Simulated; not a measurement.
**Cd3O2: one candidate structure**

Where does Cd3O2 go from the start given, anti-La2O3 type (P321, No. 150)?

Computed with an electronic-structure code (DFT PBE, scalar-relativistic, plane waves, PAW, unless a step's input says otherwise).

### 1 Starting point

It takes space group P321 (No. 150, trigonal). The conventional cell has a = 3.925 Å, b = 3.925 Å, c = 6.112 Å, α = 90.00°, β = 90.00°, γ = 120.00°. Cd (site symmetry 2) has 2 Cd at 1.70 Å and 2 O at 2.14 Å as nearest neighbours. Around O (site symmetry 3) lie 3 Cd at 2.14 Å.

Coordinates:

```cif
data_structure
_symmetry_space_group_name_H-M 'P 1'
_symmetry_Int_Tables_number 1
_cell_length_a 3.9251
_cell_length_b 3.9251
_cell_length_c 6.1123
_cell_angle_alpha 90.000
_cell_angle_beta 90.000
_cell_angle_gamma 120.000
_cell_volume 81.55
loop_
_atom_site_label
_atom_site_type_symbol
_atom_site_fract_x
_atom_site_fract_y
_atom_site_fract_z
_atom_site_occupancy
Cd1 Cd 0.25000 0.25000 0.00000 1
Cd2 Cd 0.75000 0.00000 0.00000 1
Cd3 Cd 0.00000 0.75000 0.00000 1
O1 O 0.33333 0.66667 0.25000 1
O2 O 0.66667 0.33333 0.75000 1
```

### 2 Probe: one point at the start

Contents of input.yaml:

```yaml
crystal:
  lattice:
    - [3.9250764101, 0.0, 0.0]
    - [-1.9625382051, 3.3992158829, 0.0]
    - [0.0, 0.0, 6.1123326204]
  atoms:
    - { symbol: Cd, position: [0.25, 0.25, 0.0] }
    - { symbol: Cd, position: [0.75, 0.0, 0.0] }
    - { symbol: Cd, position: [0.0, 0.75, 0.0] }
    - { symbol: O, position: [0.3333333333, 0.6666666667, 0.25] }
    - { symbol: O, position: [0.6666666667, 0.3333333333, 0.75] }
basis:
  ecutwfc: 420
kpoints:
  mp_grid: { grid: [6, 6, 4] }
hamiltonian:
  xc: pbe
scf:
  occupations: { method: gaussian, width: 0.1 }
  lower_state_search: "off"
output:
  forces: true
  stress: true
  eigenvalues: true
```

Run with:

```bash
> dft run input.yaml --threads 1 --pin off --max-ram 2560MiB --backend cpu --events-out ev --progress --plain --runs-dir out
```

Standard output, shortened:

```text
Warning: RAYON_NUM_THREADS=1 ignored (pool sized by the plan → 1); use --threads N
[...]
Pseudopotentials: kind: paw
Pseudopotential: Cd, paw, valence charge 20, recommended cutoff 420 eV (normal), Cd.paw
Pseudopotential: O, paw, valence charge 6, recommended cutoff 420 eV (normal), O.paw
Functional definition: PBE
[...]
Crystal: 5 atoms, lattice volume = 81.552 Å³
Basis set: ecut = 420 eV, 1641 PW (Γ), exchange–correlation on 54×54×90 points (8 copies of the dense FFT grid, shifted against one another)
Bands: 44, of which v1, the nominal top of the filled ones, is band 36 counted from 1 (35 counted from 0)
Symmetry: 6 space group operations
Space group: P321 (ITA 150), of the structure as read, at distance tolerance 4.3e-5 Å
[...]
SCF converged after 8 iterations
Free energy (F): -25848.005579 eV
[...]
E sigma→0 (E₀):  -25848.005556 eV
Entropy (-TS):   -0.000046 eV (-0.009 meV/atom)
Fermi energy:    11.998228 eV
[...]
--- Forces (eV/Å), atoms counted from 1 ---
  atom   1  Cd    47.30396057    81.93286311     0.00000000
  atom   2  Cd   -94.60792114    -0.00000000     0.00000000
  atom   3  Cd    47.30396057   -81.93286311     0.00000000
  atom   4  O      0.00000000    -0.00000000     1.26299009
  atom   5  O      0.00000000     0.00000000    -1.26299009
[...]
--- Stress (GPa, compression-positive) ---
      339.392261      -0.000000      -0.000000
       -0.000000     339.392261      -0.000000
       -0.000000      -0.000000       7.331148
  P = ⅓ Tr σ = 228.7052 GPa (2287.052 kbar)
--- Band table (eV; the first three rows and the last of 24) ---
[...]
```

Wall time 12 s (1 thread of an x86-64 CPU, shared host); peak memory 0.36 GiB.

From the probe: pressure 228.7 GPa, largest force 94.61 eV/Å, gap on this mesh 0.42 eV. Stress or forces are large, so a loose relaxation on a coarse mesh comes first.

### 3 Rough relaxation on the coarse mesh

Changes to input.yaml since step 2:

```diff
@@ -24 +24,6 @@
   eigenvalues: true
+relax:
+  adjacent_minimum: "off"
+  f_tol: 0.04
+  max_steps: 70
+  cell: { stress_tol: 0.4 }
```

Run with:

```bash
> dft run input.yaml --threads 1 --pin off --max-ram 2560MiB --backend cpu --events-out ev --progress --plain --runs-dir out
```

Standard output:

```text
Warning: RAYON_NUM_THREADS=1 ignored (pool sized by the plan → 1); use --threads N
Engine: dft, x86_64-unknown-linux-gnu
Pseudopotentials: kind: paw
Pseudopotential: Cd, paw, valence charge 20, recommended cutoff 420 eV (normal), Cd.paw
Pseudopotential: O, paw, valence charge 6, recommended cutoff 420 eV (normal), O.paw
Functional definition: PBE
  parameter kappa = 0.804
  parameter beta = 0.06672455060314922
  exchange = pbe_x(kappa = kappa, mu = beta*pi^2/3)
  correlation = pbe_c(beta = beta)
Crystal: 5 atoms, lattice volume = 81.552 Å³
Basis set: ecut = 420 eV, 1641 PW (Γ), exchange–correlation on 54×54×90 points (8 copies of the dense FFT grid, shifted against one another)
Bands: 44, of which v1, the nominal top of the filled ones, is band 36 counted from 1 (35 counted from 0)
Symmetry: 6 space group operations
Space group: P321 (ITA 150), of the structure as read, at distance tolerance 4.3e-5 Å
k-points: 24 of 144 (time reversal used)
Non-local potential: Cd, projectors of the file, l = 0: 3, l = 1: 2, l = 2: 2, l = 3: 1
Non-local potential: O, projectors of the file, l = 0: 2, l = 1: 2, l = 2: 1
PAW form: soft (Blöchl's): semilocal exchange-correlation on the pseudo side does not see the compensation charge
PAW one-centre angular grid: Cd, 590 points (default); XC on 64 Gauss nodes
PAW one-centre angular grid: O, 110 points (default); XC on 64 Gauss nodes
Initial density: superposition of atomic densities (neutral atoms: chi_scale 0, normalization atom), corrected by the library's trained network
Initial wavefunctions: pseudopotential atomic-orbital guess
Functional: x = pbe(κ = 0.804, μ = 0.2195149727645171), c = pbe(β = 0.06672455060314922)
SCF iter   1: F=—  HF=-25848.252584 eV  |F-HF|=—  |Δ(HF+E_count)|=         —  Δρ=3.71e-2  dr2=7.82e-1  ethr=1.77e-3  ⟨swp⟩=9.5  Hψ=5652  notcnv=0  defer=27
preconditioner: auto → Resta (q_TF=auto, 2.672 Å⁻¹)  ε∞=3.7  [insulator: Δε(μ)=0.323 eV  Ē_g=17.304 eV  σ=0.100 eV  W_gap=0.98  n_scr=22 (ndim 8)  ℏωp=28.5 eV  f_vac=0.328  D(μ)=0.06/eV (n_scr^D=0)  ε∞_Penn≈3.7  vacuum switching on, ρ_ref=2.2e-2 e/Å³]
SCF iter   2: F=—  HF=-25848.019845 eV  |F-HF|=—  |Δ(HF+E_count)|=   2.33e-1  Δρ=1.37e-2  dr2=9.90e-2  ethr=1.09e-3  ⟨swp⟩=2.6  Hψ=1973  notcnv=0  defer=64
SCF iter   3: F=—  HF=-25848.005083 eV  |F-HF|=—  |Δ(HF+E_count)|=   1.48e-2  Δρ=3.69e-3  dr2=9.01e-3  ethr=1.38e-4  ⟨swp⟩=2.0  Hψ=1912  notcnv=0  defer=64
SCF iter   4: F=—  HF=-25848.006578 eV  |F-HF|=—  |Δ(HF+E_count)|=   1.49e-3  Δρ=2.96e-3  dr2=7.31e-3  ethr=1.25e-5  ⟨swp⟩=3.0  Hψ=1621  notcnv=0  defer=64
SCF iter   5: F=—  HF=-25848.005435 eV  |F-HF|=—  |Δ(HF+E_count)|=   1.14e-3  Δρ=5.24e-4  dr2=3.06e-4  ethr=1.02e-5  ⟨swp⟩=2.0  Hψ=1162  notcnv=0  defer=64
SCF iter   6: F=—  HF=-25848.005563 eV  |F-HF|=—  |Δ(HF+E_count)|=   1.28e-4  Δρ=2.12e-4  dr2=3.59e-5  ethr=4.26e-7  ⟨swp⟩=2.0  Hψ=1699  notcnv=0  defer=64
SCF iter   7: F=—  HF=-25848.005578 eV  |F-HF|=—  |Δ(HF+E_count)|=   1.55e-5  Δρ=4.63e-5  dr2=1.62e-6  ethr=4.99e-8  ⟨swp⟩=2.0  Hψ=1561  notcnv=0  defer=64
SCF iter   8: F=-25848.005579 eV  HF=-25848.005579 eV  |F-HF|=1.73e-8  |Δ(HF+E_count)|=   6.10e-7  Δρ=7.81e-6  dr2=3.42e-8  ethr=1.39e-10  ⟨swp⟩=12.4  Hψ=6207  notcnv=0
SCF 1 converged in 8 iterations: F = -25848.005579 eV  dr2 = 3.42e-8
relax step   1: F+E_penalty+E_count = -25848.00557886 eV  Δ(F+E_penalty+E_count) = +0.000e0 eV  max|allowed force component| = 9.461e1 eV/Å  Δτ_max = 0.0000 Å  P = +228.705 GPa  Ω = 81.552 Å³  (8 SCF iters, dr2 threshold 1.00e-7 eV, accepted)
[... from here on, the SCF cycles and remarks between the steps are left out ...]
relax step   2: F+E_penalty+E_count = -25879.80847798 eV  Δ(F+E_penalty+E_count) = -3.180e1 eV  max|allowed force component| = 1.397e1 eV/Å  Δτ_max = 0.1951 Å  P = +95.212 GPa  Ω = 85.661 Å³  energy of the carried Pulay correction = -1.432e-2 eV  (8 SCF iters, dr2 threshold 5.00e-7 eV, accepted)
relax step   3: F+E_penalty+E_count = -25885.39403946 eV  Δ(F+E_penalty+E_count) = -5.586e0 eV  max|allowed force component| = 8.553e0 eV/Å  Δτ_max = 0.0582 Å  P = +56.119 GPa  Ω = 92.913 Å³  energy of the carried Pulay correction = -3.795e-2 eV  (7 SCF iters, dr2 threshold 5.00e-7 eV, accepted)
relax step   4: F+E_penalty+E_count = -25889.29201164 eV  Δ(F+E_penalty+E_count) = -3.898e0 eV  max|allowed force component| = 3.965e0 eV/Å  Δτ_max = 0.0214 Å  P = +30.352 GPa  Ω = 101.332 Å³  energy of the carried Pulay correction = -6.305e-2 eV  (7 SCF iters, dr2 threshold 5.00e-7 eV, accepted)
relax step   5: F+E_penalty+E_count = -25891.44240721 eV  Δ(F+E_penalty+E_count) = -2.150e0 eV  max|allowed force component| = 1.523e0 eV/Å  Δτ_max = 0.0378 Å  P = +14.361 GPa  Ω = 109.235 Å³  energy of the carried Pulay correction = -8.463e-2 eV  (7 SCF iters, dr2 threshold 5.00e-7 eV, accepted)
relax step   6: F+E_penalty+E_count = -25892.45359468 eV  Δ(F+E_penalty+E_count) = -1.011e0 eV  max|allowed force component| = 4.409e-1 eV/Å  Δτ_max = 0.0418 Å  P = +3.174 GPa  Ω = 114.590 Å³  energy of the carried Pulay correction = -9.829e-2 eV  (7 SCF iters, dr2 threshold 5.00e-7 eV, accepted)
relax step   7: F+E_penalty+E_count = -25892.69037858 eV  Δ(F+E_penalty+E_count) = -2.368e-1 eV  max|allowed force component| = 1.924e-1 eV/Å  Δτ_max = 0.0108 Å  P = -0.631 GPa  Ω = 112.732 Å³  energy of the carried Pulay correction = -9.363e-2 eV  (7 SCF iters, dr2 threshold 5.00e-7 eV, accepted)
relax step   8: F+E_penalty+E_count = -25892.80985739 eV  Δ(F+E_penalty+E_count) = -1.195e-1 eV  max|allowed force component| = 2.298e-1 eV/Å  Δτ_max = 0.0406 Å  P = -1.049 GPa  Ω = 108.075 Å³  energy of the carried Pulay correction = -8.158e-2 eV  (7 SCF iters, dr2 threshold 5.00e-7 eV, accepted)
relax step   9: F+E_penalty+E_count = -25892.92984049 eV  Δ(F+E_penalty+E_count) = -1.200e-1 eV  max|allowed force component| = 2.212e-1 eV/Å  Δτ_max = 0.0621 Å  P = -0.656 GPa  Ω = 102.486 Å³  energy of the carried Pulay correction = -6.632e-2 eV  (7 SCF iters, dr2 threshold 5.00e-7 eV, accepted)
relax step  10: F+E_penalty+E_count = -25893.06292801 eV  Δ(F+E_penalty+E_count) = -1.331e-1 eV  max|allowed force component| = 3.764e-1 eV/Å  Δτ_max = 0.0773 Å  P = -0.429 GPa  Ω = 96.773 Å³  energy of the carried Pulay correction = -4.975e-2 eV  (7 SCF iters, dr2 threshold 5.00e-7 eV, accepted)
relax step  11: F+E_penalty+E_count = -25893.22227888 eV  Δ(F+E_penalty+E_count) = -1.594e-1 eV  max|allowed force component| = 5.602e-1 eV/Å  Δτ_max = 0.0909 Å  P = -0.145 GPa  Ω = 90.931 Å³  energy of the carried Pulay correction = -3.169e-2 eV  (7 SCF iters, dr2 threshold 5.00e-7 eV, accepted)
relax step  12: F+E_penalty+E_count = -25893.41628109 eV  Δ(F+E_penalty+E_count) = -1.940e-1 eV  max|allowed force component| = 7.998e-1 eV/Å  Δτ_max = 0.1056 Å  P = +0.386 GPa  Ω = 84.972 Å³  energy of the carried Pulay correction = -1.197e-2 eV  (7 SCF iters, dr2 threshold 5.00e-7 eV, accepted)
relax step  13: F+E_penalty+E_count = -25893.63734194 eV  Δ(F+E_penalty+E_count) = -2.211e-1 eV  max|allowed force component| = 1.063e0 eV/Å  Δτ_max = 0.1251 Å  P = +1.210 GPa  Ω = 79.068 Å³  energy of the carried Pulay correction = +9.009e-3 eV  (7 SCF iters, dr2 threshold 5.00e-7 eV, accepted)
relax step  14: F+E_penalty+E_count = -25893.88942323 eV  Δ(F+E_penalty+E_count) = -2.521e-1 eV  max|allowed force component| = 7.569e-1 eV/Å  Δτ_max = 0.1947 Å  P = -0.979 GPa  Ω = 74.902 Å³  energy of the carried Pulay correction = +2.476e-2 eV  (7 SCF iters, dr2 threshold 5.00e-7 eV, accepted)
relax step  15: F+E_penalty+E_count = -25894.04607935 eV  Δ(F+E_penalty+E_count) = -1.567e-1 eV  max|allowed force component| = 9.812e-1 eV/Å  Δτ_max = 0.1949 Å  P = +4.155 GPa  Ω = 69.385 Å³  energy of the carried Pulay correction = +4.697e-2 eV  (7 SCF iters, dr2 threshold 5.00e-7 eV, accepted)
relax step  16: F+E_penalty+E_count = -25894.17133541 eV  Δ(F+E_penalty+E_count) = -1.253e-1 eV  max|allowed force component| = 6.399e-1 eV/Å  Δτ_max = 0.1950 Å  P = -2.280 GPa  Ω = 70.914 Å³  energy of the carried Pulay correction = +4.066e-2 eV  (7 SCF iters, dr2 threshold 5.00e-7 eV, accepted)
relax step  17: F+E_penalty+E_count = -25894.28147300 eV  Δ(F+E_penalty+E_count) = -1.101e-1 eV  max|allowed force component| = 2.641e-1 eV/Å  Δτ_max = 0.2000 Å  P = +0.270 GPa  Ω = 68.964 Å³  energy of the carried Pulay correction = +4.874e-2 eV  (6 SCF iters, dr2 threshold 5.00e-7 eV, accepted)
relax step  18: F+E_penalty+E_count = -25894.30245571 eV  Δ(F+E_penalty+E_count) = -2.098e-2 eV  max|allowed force component| = 6.028e-2 eV/Å  Δτ_max = 0.2000 Å  P = -3.240 GPa  Ω = 68.679 Å³  energy of the carried Pulay correction = +4.994e-2 eV  (6 SCF iters, dr2 threshold 5.00e-7 eV, accepted)
relax step  19: F+E_penalty+E_count = -25894.32026626 eV  Δ(F+E_penalty+E_count) = -1.781e-2 eV  max|allowed force component| = 1.701e-1 eV/Å  Δτ_max = 0.0529 Å  P = +1.991 GPa  Ω = 67.792 Å³  energy of the carried Pulay correction = +5.369e-2 eV  (6 SCF iters, dr2 threshold 5.00e-7 eV, accepted)
relax step  20: F+E_penalty+E_count = -25894.32299549 eV  Δ(F+E_penalty+E_count) = -2.729e-3 eV  max|allowed force component| = 2.070e-3 eV/Å  Δτ_max = 0.0054 Å  P = +0.003 GPa  Ω = 68.330 Å³  energy of the carried Pulay correction = +5.141e-2 eV  (6 SCF iters, dr2 threshold 5.00e-7 eV, accepted)
relax step  21: F+E_penalty+E_count = -25895.49841402 eV  Δ(F+E_penalty+E_count) = -1.175e0 eV  max|allowed force component| = 9.558e-2 eV/Å  Δτ_max = 0.0000 Å  P = +18.076 GPa  Ω = 68.330 Å³  stress off target by 2.69e1 GPa  SCF on the basis re-selected at this cell (its energy is not comparable with the rows above)  (7 SCF iters)
relax step  22: F+E_penalty+E_count = -25896.12859883 eV  Δ(F+E_penalty+E_count) = -6.302e-1 eV  max|allowed force component| = 5.158e-2 eV/Å  Δτ_max = 0.0107 Å  P = +9.455 GPa  Ω = 71.739 Å³  energy of the carried Pulay correction = -9.420e-3 eV  (6 SCF iters, dr2 threshold 5.00e-7 eV, accepted)
relax step  23: F+E_penalty+E_count = -25896.40509243 eV  Δ(F+E_penalty+E_count) = -2.765e-1 eV  max|allowed force component| = 1.073e-1 eV/Å  Δτ_max = 0.0115 Å  P = +2.716 GPa  Ω = 75.169 Å³  energy of the carried Pulay correction = -1.852e-2 eV  (6 SCF iters, dr2 threshold 5.00e-7 eV, accepted)
relax step  24: F+E_penalty+E_count = -25896.42302659 eV  Δ(F+E_penalty+E_count) = -1.793e-2 eV  max|allowed force component| = 1.324e-1 eV/Å  Δτ_max = 0.0010 Å  P = +0.612 GPa  Ω = 76.513 Å³  energy of the carried Pulay correction = -2.188e-2 eV  (6 SCF iters, dr2 threshold 5.00e-7 eV, accepted)
relax step  25: F+E_penalty+E_count = -25896.42547907 eV  Δ(F+E_penalty+E_count) = -2.452e-3 eV  max|allowed force component| = 2.634e-2 eV/Å  Δτ_max = 0.0146 Å  P = -0.105 GPa  Ω = 77.280 Å³  energy of the carried Pulay correction = -2.368e-2 eV  (6 SCF iters, dr2 threshold 5.00e-7 eV, accepted)
relax step  26: F+E_penalty+E_count = -25896.49343112 eV  Δ(F+E_penalty+E_count) = -6.795e-2 eV  max|allowed force component| = 2.521e-2 eV/Å  Δτ_max = 0.0000 Å  P = +1.030 GPa  Ω = 77.280 Å³  stress off target by 1.51e0 GPa  SCF on the basis re-selected at this cell (its energy is not comparable with the rows above)  (6 SCF iters)
relax step  27: F+E_penalty+E_count = -25896.49639367 eV  Δ(F+E_penalty+E_count) = -2.963e-3 eV  max|allowed force component| = 9.551e-3 eV/Å  Δτ_max = 0.0012 Å  P = +0.143 GPa  Ω = 78.023 Å³  energy of the carried Pulay correction = -1.856e-3 eV  (6 SCF iters, dr2 threshold 5.00e-7 eV, accepted)
relax step  28: F+E_penalty+E_count = -25896.49840043 eV  Δ(F+E_penalty+E_count) = -2.007e-3 eV  max|allowed force component| = 9.591e-3 eV/Å  Δτ_max = 0.0000 Å  P = +0.148 GPa  Ω = 78.023 Å³  stress off target by 1.87e-1 GPa  SCF on the basis re-selected at this cell (its energy is not comparable with the rows above)  (6 SCF iters)
basis re-selected at this cell: Δ(F+E_penalty+E_count) = -2.007e-3 eV, ΔP = +0.005 GPa vs the last step (what re-selecting the basis moved, of the pressure what is left beyond the Pulay correction that the steps carried, after the strain that the cell walked since its last selection, with what the two solves' SCF thresholds leave and, on support functions, any second-order correction that the steps lacked; it is no measure of the basis error at this ecutwfc). The dense FFT grid was sized anew with the basis: this SCF ran on 40×40×24 points, the steps before it on 36×36×24, so part of this shift can come from that change (see relax.cell in the input reference). This SCF's stress stands 1.87e-1 GPa from its target on what of the cell is left free (relax.cell.stress_tol is 4.00e-1 GPa) and its largest allowed force component is 9.59e-3 eV/Å (relax.f_tol is 4.00e-2 eV/Å): within both
SCF converged after 6 iterations
Free energy (F): -25896.498400 eV
Harris-Foulkes:  -25896.498400 eV  (|F-HF|=0.00e0)
Internal energy: -25896.493703 eV  (E = F + TS)
E sigma→0 (E₀):  -25896.496052 eV
Entropy (-TS):   -0.004697 eV (-0.939 meV/atom)
Fermi energy:    12.768441 eV
--- Per-component energies (eV) ---
  E_band       = -1181.974886
  E_kinetic    = 1860.987941
  E_local      = -9451.509106  (includes V_loc(G=0)·N_el)
  E_nonlocal   = 198.160006
  E_hartree    = 4377.706853
  E_xc         = -676.916138
  E_vxc        = -852.123587  (∫ρ·V_xc dr)
  E_paw        = -12566.183381  (= ΣΔE_a)
  E_vpaw       = -1692.908570  (= ΣTr[D̂ρ^β])
  E_aug_tail   = 0.004732  (compensation charges beyond the density's cutoff)
  E_ewald      = -9638.744609
  E_smearing   = -0.004697  (= −TS)
  E_closure    = 0.000000  (closes the sum)
  Σ components = -25896.498400   (vs F -25896.498400, Δ=0.00e0)
--- Forces (eV/Å), atoms counted from 1 ---
  atom   1  Cd    -0.00479538    -0.00830583    -0.00000000
  atom   2  Cd     0.00959075     0.00000000     0.00000000
  atom   3  Cd    -0.00479538     0.00830583     0.00000000
  atom   4  O     -0.00000000    -0.00000000    -0.00128643
  atom   5  O      0.00000000    -0.00000000     0.00128643
  max |Σ_I F_I| component: 3.53e-17 eV/Å
--- Stress (GPa, compression-positive) ---
        0.186508      -0.000000      -0.000000
       -0.000000       0.186508      -0.000000
       -0.000000      -0.000000       0.072369
  P = ⅓ Tr σ = 0.1485 GPa (1.485 kbar)
--- Band table (eV; the first three rows and the last of 24) ---
  k-point 0: bands = ["-89.2734", "-89.2707", "-89.2707", "-50.3992", "-50.3779", "-50.3779", "-50.3382", "-50.3354", "-50.3354", "-50.3033", "-50.2995", "-50.2995", "-5.0780", "-4.5296", "3.9469", "4.2208", "4.2208", "4.4432", "4.4432", "4.5826", "4.6816", "4.6816", "4.7001", "4.7072", "4.9248", "4.9248", "5.2379", "5.2379", "5.2450", "8.2035", "8.4431", "8.4431", "9.8641", "9.8641", "10.6619", "11.5443", "15.6976", "15.6976", "16.2246", "18.9014", "18.9014", "20.0736", "24.2452", "25.4229"]
[... 3 lines left out ...]
--- Relaxed structure (25 steps of the walk, 25 accepted, 3 SCFs on fresh bases) ---
  F+E_penalty+E_count = -25896.49840043 eV   max|allowed force component| = 9.591e-3 eV/Å   (the final SCF, on the basis selected at the relaxed cell)
  cell:  # Å, volume = 78.0232 Å³
    - [5.407128354092663, 3.976741878598142e-11, -2.0035755979331678e-32]
    - [-2.703564177080771, 4.682710516147501, -7.61036378571792e-33]
    - [-3.120071867430426e-32, -3.1698391910363484e-32, 3.081482469452847]
  atoms:
    - { symbol: Cd, position: [0.3139888013373544, 0.31398880133735446, -2.2704569056823117e-19] }
    - { symbol: Cd, position: [0.6860111986626456, -1.6510446153594556e-18, -2.270456905682313e-19] }
    - { symbol: Cd, position: [5.551115123125783e-17, 0.6860111986626457, -2.2704569056823204e-19] }
    - { symbol: O, position: [0.33333333333333326, 0.6666666666666666, 0.5023216149805187] }
    - { symbol: O, position: [0.6666666666666667, 0.33333333333333326, 0.49767838501948136] }
```

Wall time 6.1 min (1 thread of an x86-64 CPU, shared host); peak memory 0.39 GiB.

The steps of the relaxation:

```
step  E - E(step 1) (eV/cell)  largest force component (eV/Å)  pressure (GPa)  volume (Å³)
   1                   0.0000                         94.6079          228.71        81.55
   2                 -31.8029                         13.9680           95.21        85.66
   3                 -37.3885                          8.5531           56.12        92.91
   4                 -41.2864                          3.9649           30.35       101.33
   5                 -43.4368                          1.5230           14.36       109.23
   6                 -44.4480                          0.4409            3.17       114.59
   7                 -44.6848                          0.1924           -0.63       112.73
   8                 -44.8043                          0.2298           -1.05       108.08
   9                 -44.9243                          0.2212           -0.66       102.49
  10                 -45.0573                          0.3764           -0.43        96.77
  11                 -45.2167                          0.5602           -0.15        90.93
  12                 -45.4107                          0.7998            0.39        84.97
  13                 -45.6318                          1.0629            1.21        79.07
  14                 -45.8838                          0.7569           -0.98        74.90
  15                 -46.0405                          0.9812            4.16        69.39
  16                 -46.1658                          0.6399           -2.28        70.91
  17                 -46.2759                          0.2641            0.27        68.96
  18                 -46.2969                          0.0603           -3.24        68.68
  19                 -46.3147                          0.1701            1.99        67.79
  20                 -46.3174                          0.0021            0.00        68.33
  21                 -47.4928                          0.0956           18.08        68.33
  22                 -48.1230                          0.0516            9.46        71.74
  23                 -48.3995                          0.1073            2.72        75.17
  24                 -48.4174                          0.1324            0.61        76.51
  25                 -48.4199                          0.0263           -0.11        77.28
  26                 -48.4879                          0.0252            1.03        77.28
  27                 -48.4908                          0.0096            0.14        78.02
  28                 -48.4928                          0.0096            0.15        78.02
```

Step 1 is the start. Steps 21, 26, 28 each repeat the geometry before them on a plane-wave basis chosen anew, so the energy can jump there without any move.

|  | before | after | change |
| --- | --- | --- | --- |
| a (Å) | 3.925 | 5.407 | +37.8 % |
| b (Å) | 3.925 | 5.407 | +37.8 % |
| c (Å) | 6.112 | 3.081 | -49.6 % |
| volume (Å³/atom) | 16.31 | 15.60 | -4.3 % |
| shortest distance (Å) | 1.700 | 2.408 | +41.7 % |
| space group (0.01 Å) | P321 | P321 | same |

The run keeps the 6 symmetry operations of the start, so it could not have lowered the symmetry.

[end of part 1 of 2]
